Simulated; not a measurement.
# CsBS2: the cost of one run

Computed with an electronic-structure code (DFT PBE, scalar-relativistic, plane waves, PAW, unless a step's input says otherwise).

## (1) Starting point

It takes space group Immm (No. 71, orthorhombic). Conventional cell: a = 4.559 Å, b = 6.188 Å, c = 17.845 Å, α = 90.00°, β = 90.00°, γ = 90.00°. Cs (site symmetry mm2) is surrounded by 9 S at 3.47 to 3.87 Å. Around B (site symmetry mm2) lie 3 S at 1.73 to 1.86 Å. Around S (site symmetry mm2) lie 1 B at 1.73 Å. S (site symmetry m2m) is surrounded by 2 B at 1.86 Å.

As a file:

```xyz
8
Lattice="-2.2796 3.0939 8.9223 2.2796 -3.0939 8.9223 2.2796 3.0939 -8.9223" Properties=species:S:1:pos:R:3 pbc="T T T"
Cs    2.2796    0.0000    6.4049
Cs    0.0000    3.0939    2.5174
B     0.0000    3.0939    7.7173
B     2.2796    0.0000    1.2049
S     0.0000    3.0939    5.9839
S     2.2796    0.0000    2.9383
S     0.0000    1.6713    8.9223
S     2.2796    1.4227    0.0000
```

The structure comes from the Materials Project (structure only).

(A quick probe on a coarse mesh, which set the mesh and smearing, is not shown.)

## (3) Relaxing cell and atoms

input.yaml

```yaml
crystal:
  lattice:
    - [-2.2795836978, 3.0939361097, 8.9222632871]
    - [2.2795836978, -3.0939361097, 8.9222632871]
    - [2.2795836978, 3.0939361097, -8.9222632871]
  atoms:
    - { symbol: Cs, position: [0.35892766, 0.85892766, 0.5] }
    - { symbol: Cs, position: [0.64107234, 0.14107234, 0.5] }
    - { symbol: B, position: [0.93247598, 0.43247598, 0.5] }
    - { symbol: B, position: [0.06752402, 0.56752402, 0.5] }
    - { symbol: S, position: [0.83533806, 0.33533806, 0.5] }
    - { symbol: S, position: [0.16466194, 0.66466194, 0.5] }
    - { symbol: S, position: [0.77009045, 0.5, 0.27009045] }
    - { symbol: S, position: [0.22990955, 0.5, 0.72990955] }
basis:
  ecutwfc: 420
kpoints:
  mp_grid: { grid: [6, 6, 6] }
hamiltonian:
  xc: pbe
scf:
  occupations: { method: gaussian, width: 0.02 }
output:
  forces: true
  stress: true
  eigenvalues: true
relax:
  adjacent_minimum: "off"
  f_tol: 0.005
  max_steps: 80
  cell: { stress_tol: 0.05 }
```

Started as:

```bash
dft run input.yaml --threads 4 --pin off --max-ram 9216MiB --backend cpu --events-out ev --progress --plain --runs-dir out
```

**Question.** How long does this run take on 4 threads of Arm Neoverse V2, shared host, and how much memory does it need?

About 51 s, with a peak of 0.81 GiB.
